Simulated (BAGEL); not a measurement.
# C5H12Si (vinyltrimethylsilane): a chain of runs

Wanted: the energy (HF/cc-pVDZ), then a single-point energy (NEVPT2(2,2)/cc-pVDZ) of C5H12Si (vinyltrimethylsilane). 

The results are computed with BAGEL 1.2.2.

## (1) The structure to begin with

C5H12Si: 18 atoms, total charge 0, spin state singlet. SMILES: `C=C[Si](C)(C)C`. The C5–H14 distance was set to 1.476 Å, away from the relaxed value.

Bond lengths: C1–C2 1.330 Å, C2–Si3 1.869 Å, Si3–C4 1.873 Å, Si3–C5 1.875 Å, Si3–C6 1.875 Å, C1–H7 1.087 Å, C1–H8 1.087 Å, C2–H9 1.091 Å, C4–H10 1.093 Å, C4–H11 1.093 Å, C4–H12 1.093 Å, C5–H13 1.093 Å, C5–H15 1.093 Å, C6–H16 1.093 Å, C6–H17 1.093 Å, C6–H18 1.094 Å. Some angles: C1–C2–Si3 124.8°, C2–Si3–C4 109.7°, C2–Si3–C5 108.9°, C2–Si3–C6 108.9°, C4–Si3–C5 110.1°, C4–Si3–C6 110.1°, C5–Si3–C6 109.2°, C1–C2–H9 117.2°, Si3–C2–H9 118.0°, C2–C1–H7 122.5°. A long bond or contact: C5–H14 1.476 Å.

## (2) A single-point energy at HF/cc-pVDZ (density fitting with svp-jkfit) (run 1)

hf.json reads:

```json
{ "bagel" : [

{
  "title" : "molecule",
  "basis" : "cc-pvdz.json",
  "df_basis" : "svp-jkfit",
  "angstrom" : false,
  "geometry" : [
    { "atom" : "C", "xyz" : [ -5.37262365, -1.10911239,  0.75425962 ] },
    { "atom" : "C", "xyz" : [ -3.74090184,  0.02908855, -0.78274913 ] },
    { "atom" : "Si", "xyz" : [ -0.24488961,  0.13591477, -0.28953061 ] },
    { "atom" : "C", "xyz" : [  0.59369526, -1.59367596,  2.68210152 ] },
    { "atom" : "C", "xyz" : [  0.77803804,  3.52109456, -0.05601715 ] },
    { "atom" : "C", "xyz" : [  1.35215573, -1.37669761, -3.06837287 ] },
    { "atom" : "H", "xyz" : [ -7.39532981, -1.12702699,  0.39689351 ] },
    { "atom" : "H", "xyz" : [ -4.75800913, -2.08366305,  2.45435172 ] },
    { "atom" : "H", "xyz" : [ -4.51378092,  0.96486203, -2.44996000 ] },
    { "atom" : "H", "xyz" : [ -0.30435929, -0.73951975,  4.33442135 ] },
    { "atom" : "H", "xyz" : [  2.63701832, -1.54764223,  2.98578050 ] },
    { "atom" : "H", "xyz" : [  0.01859491, -3.57545064,  2.59233953 ] },
    { "atom" : "H", "xyz" : [ -0.10901830,  4.45456258,  1.55854595 ] },
    { "atom" : "H", "xyz" : [  3.54469157,  3.71108196,  0.24989738 ] },
    { "atom" : "H", "xyz" : [  0.25962947,  4.57367201, -1.75671397 ] },
    { "atom" : "H", "xyz" : [  0.80872719, -3.36113681, -3.24670633 ] },
    { "atom" : "H", "xyz" : [  0.84327139, -0.42232922, -4.82882284 ] },
    { "atom" : "H", "xyz" : [  3.40823445, -1.29139537, -2.87813415 ] }
  ]
},
{
  "title" : "hf"
},
{
  "title" : "print",
  "file" : "orbitals.molden",
  "orbitals" : true
}

]}
```

The basis set cc-pVDZ is read from a file made from the Basis Set Exchange's data (not shown).

The run is started by

```console
BAGEL_NUM_THREADS=1 BAGEL hf.json > hf.out
```

The log of the run:

```text
* using 1 threads per process

  ===============================================================
  ===============================================================

  *** Geometry ***

  { "atom" : "C", "xyz" : [     -5.372624,     -1.109112,      0.754260 ] },
  { "atom" : "C", "xyz" : [     -3.740902,      0.029089,     -0.782749 ] },
  { "atom" : "Si", "xyz" : [     -0.244890,      0.135915,     -0.289531 ] },
  { "atom" : "C", "xyz" : [      0.593695,     -1.593676,      2.682102 ] },
  { "atom" : "C", "xyz" : [      0.778038,      3.521095,     -0.056017 ] },
  { "atom" : "C", "xyz" : [      1.352156,     -1.376698,     -3.068373 ] },
  { "atom" : "H", "xyz" : [     -7.395330,     -1.127027,      0.396894 ] },
  { "atom" : "H", "xyz" : [     -4.758009,     -2.083663,      2.454352 ] },
  { "atom" : "H", "xyz" : [     -4.513781,      0.964862,     -2.449960 ] },
  { "atom" : "H", "xyz" : [     -0.304359,     -0.739520,      4.334421 ] },
  { "atom" : "H", "xyz" : [      2.637018,     -1.547642,      2.985781 ] },
  { "atom" : "H", "xyz" : [      0.018595,     -3.575451,      2.592340 ] },
  { "atom" : "H", "xyz" : [     -0.109018,      4.454563,      1.558546 ] },
  { "atom" : "H", "xyz" : [      3.544692,      3.711082,      0.249897 ] },
  { "atom" : "H", "xyz" : [      0.259629,      4.573672,     -1.756714 ] },
  { "atom" : "H", "xyz" : [      0.808727,     -3.361137,     -3.246706 ] },
  { "atom" : "H", "xyz" : [      0.843271,     -0.422329,     -4.828823 ] },
  { "atom" : "H", "xyz" : [      3.408234,     -1.291395,     -2.878134 ] },

  Number of auxiliary basis functions:      719

  Since a DF basis is specified, we compute 2- and 3-index integrals:
    o Being stored without compression. Storage requirement is 0.126 GB

  Number of basis functions:      148
  Number of electrons      :       56

    * METHOD: MOLECULE                             0.85

  *** RHF ***

  === Nuclear Repulsion ===
   298.4825156608

      * DIIS with orbital gradients will be used.

  === RHF iteration (cc-pvdz.json) ===
      0       -484.91670782          0.01240530           0.28
      1       -485.18125240          0.00536726           0.28
      2       -485.22661826          0.00125652           0.28
      3       -485.22973080          0.00034064           0.28
      4       -485.22991054          0.00005994           0.28
      5       -485.22992047          0.00001575           0.28
      6       -485.22992111          0.00000638           0.28
      7       -485.22992123          0.00000173           0.28
      8       -485.22992124          0.00000062           0.28
      9       -485.22992124          0.00000021           0.28
     10       -485.22992124          0.00000009           0.28
     11       -485.22992124          0.00000004           0.28
     12       -485.22992124          0.00000001           0.28
     13       -485.22992124          0.00000001           0.28
    * SCF iteration converged.

    * Permanent dipole moment:
           (    0.185546,     0.063107,    -0.011350) a.u.

    * METHOD: HF                                   4.47

    * METHOD: PRINT                                0.05

  ===============================================================
```

Run time: 5.7 s. Hardware: 1 thread of Arm Neoverse V1, shared host; peak memory 0.35 GiB.

## (3) The energy at NEVPT2(2,2)/cc-pVDZ (density fitting with svp-jkfit) (run 2)

job.json reads:

```json
{ "bagel": [

{
  "title": "molecule",
  "basis": "cc-pvdz.json",
  "df_basis": "svp-jkfit",
  "geometry": [
    { "atom": "C", "xyz": [ -5.37262365, -1.10911239,  0.75425962 ] },
    { "atom": "C", "xyz": [ -3.74090184,  0.02908855, -0.78274913 ] },
    { "atom": "Si", "xyz": [ -0.24488961,  0.13591477, -0.28953061 ] },
    { "atom": "C", "xyz": [  0.59369526, -1.59367596,  2.68210152 ] },
    { "atom": "C", "xyz": [  0.77803804,  3.52109456, -0.05601715 ] },
    { "atom": "C", "xyz": [  1.35215573, -1.37669761, -3.06837287 ] },
    { "atom": "H", "xyz": [ -7.39532981, -1.12702699,  0.39689351 ] },
    { "atom": "H", "xyz": [ -4.75800913, -2.08366305,  2.45435172 ] },
    { "atom": "H", "xyz": [ -4.51378092,  0.96486203, -2.44996000 ] },
    { "atom": "H", "xyz": [ -0.30435929, -0.73951975,  4.33442135 ] },
    { "atom": "H", "xyz": [  2.63701832, -1.54764223,  2.98578050 ] },
    { "atom": "H", "xyz": [  0.01859491, -3.57545064,  2.59233953 ] },
    { "atom": "H", "xyz": [ -0.10901830,  4.45456258,  1.55854595 ] },
    { "atom": "H", "xyz": [  3.54469157,  3.71108196,  0.24989738 ] },
    { "atom": "H", "xyz": [  0.25962947,  4.57367201, -1.75671397 ] },
    { "atom": "H", "xyz": [  0.80872719, -3.36113681, -3.24670633 ] },
    { "atom": "H", "xyz": [  0.84327139, -0.42232922, -4.82882284 ] },
    { "atom": "H", "xyz": [  3.40823445, -1.29139537, -2.87813415 ] }
  ]
},
{
  "title": "hf"
},
{
  "title": "casscf",
  "nstate": 1,
  "nact": 2,
  "nclosed": 27,
  "active": [24, 29],
  "maxiter": 200,
  "natocc": "true"
},
{
  "title": "nevpt2",
  "nstate": 1,
  "nact": 2,
  "nclosed": 27,
  "active": [24, 29],
  "maxiter": 200,
  "natocc": "true",
  "ncore": 10
},
{
  "title": "print",
  "file": "orbitals.molden",
  "orbitals": "true"
}

]}
```

The basis set cc-pVDZ is read from a file made from the Basis Set Exchange's data (not shown).

The run is started by

```console
BAGEL_NUM_THREADS=1 BAGEL job.json > job.out
```

The log of the run:

```text
* using 1 threads per process

  ===============================================================
  ===============================================================

  *** Geometry ***

  { "atom" : "C", "xyz" : [     -5.372624,     -1.109112,      0.754260 ] },
  { "atom" : "C", "xyz" : [     -3.740902,      0.029089,     -0.782749 ] },
  { "atom" : "Si", "xyz" : [     -0.244890,      0.135915,     -0.289531 ] },
[... 14 lines of this table left out ...]
  { "atom" : "H", "xyz" : [      3.408234,     -1.291395,     -2.878134 ] },

  Number of auxiliary basis functions:      719

  Since a DF basis is specified, we compute 2- and 3-index integrals:
    o Being stored without compression. Storage requirement is 0.126 GB

  Number of basis functions:      148
  Number of electrons      :       56

    * METHOD: MOLECULE                             0.87

  *** RHF ***

[... 11 lines left out ...]
    * SCF iteration converged.
[... 1 line left out ...]
    * Permanent dipole moment:
[... 27 lines left out ...]
    * Second-order optimization converged. *

     guess   0:   closed 1.                   open ..

  === FCI iteration ===

      0  0      -485.22914626     8.11e-02      0.00
      1  0      -485.25661851     2.68e-04      0.00
      2  0 *    -485.25661897     1.18e-15      0.00

     * ci vector, state   0, <S^2> = 0.0000
       2.     0.9859620317
       .2    -0.1669696741

    * METHOD: CASSCF                              16.63

    * freezing 10 orbitals

  === DF-NEVPT2 calculation ===

    * 3-index integral transformation done
    * assembly done

      NEVPT2 correlation energy:   -0.7864555915      1.13

          (+0)     -0.7314244958
          (+0)'    -0.0156965169
          (+1)     -0.0057102135
          (+1)'    -0.0000000000
          (+2)     -0.0003510768
          (-1)     -0.0262839530
          (-1)'     0.0000000000
          (-2)     -0.0069893354

      NEVPT2 total energy:       -486.0430745600

    * METHOD: NEVPT2                               1.69

    * METHOD: PRINT                                0.05

  ===============================================================
```

It took 24 s on 1 thread of Arm Neoverse V1, shared host; peak memory 0.35 GiB.

## (4) Results

| quantity | value |
| --- | --- |
| run 1, HF/cc-pVDZ: total energy | -485.22992 Eh |
| run 1, HF/cc-pVDZ: dipole moment | 0.50 D |
| run 1, HF/cc-pVDZ: HOMO energy | -10.02 eV |
| run 1, HF/cc-pVDZ: LUMO energy | 3.69 eV |
| run 1, HF/cc-pVDZ: HOMO–LUMO gap | 13.71 eV |
| run 2, NEVPT2(2,2)/cc-pVDZ: total energy | -486.04307 Eh |
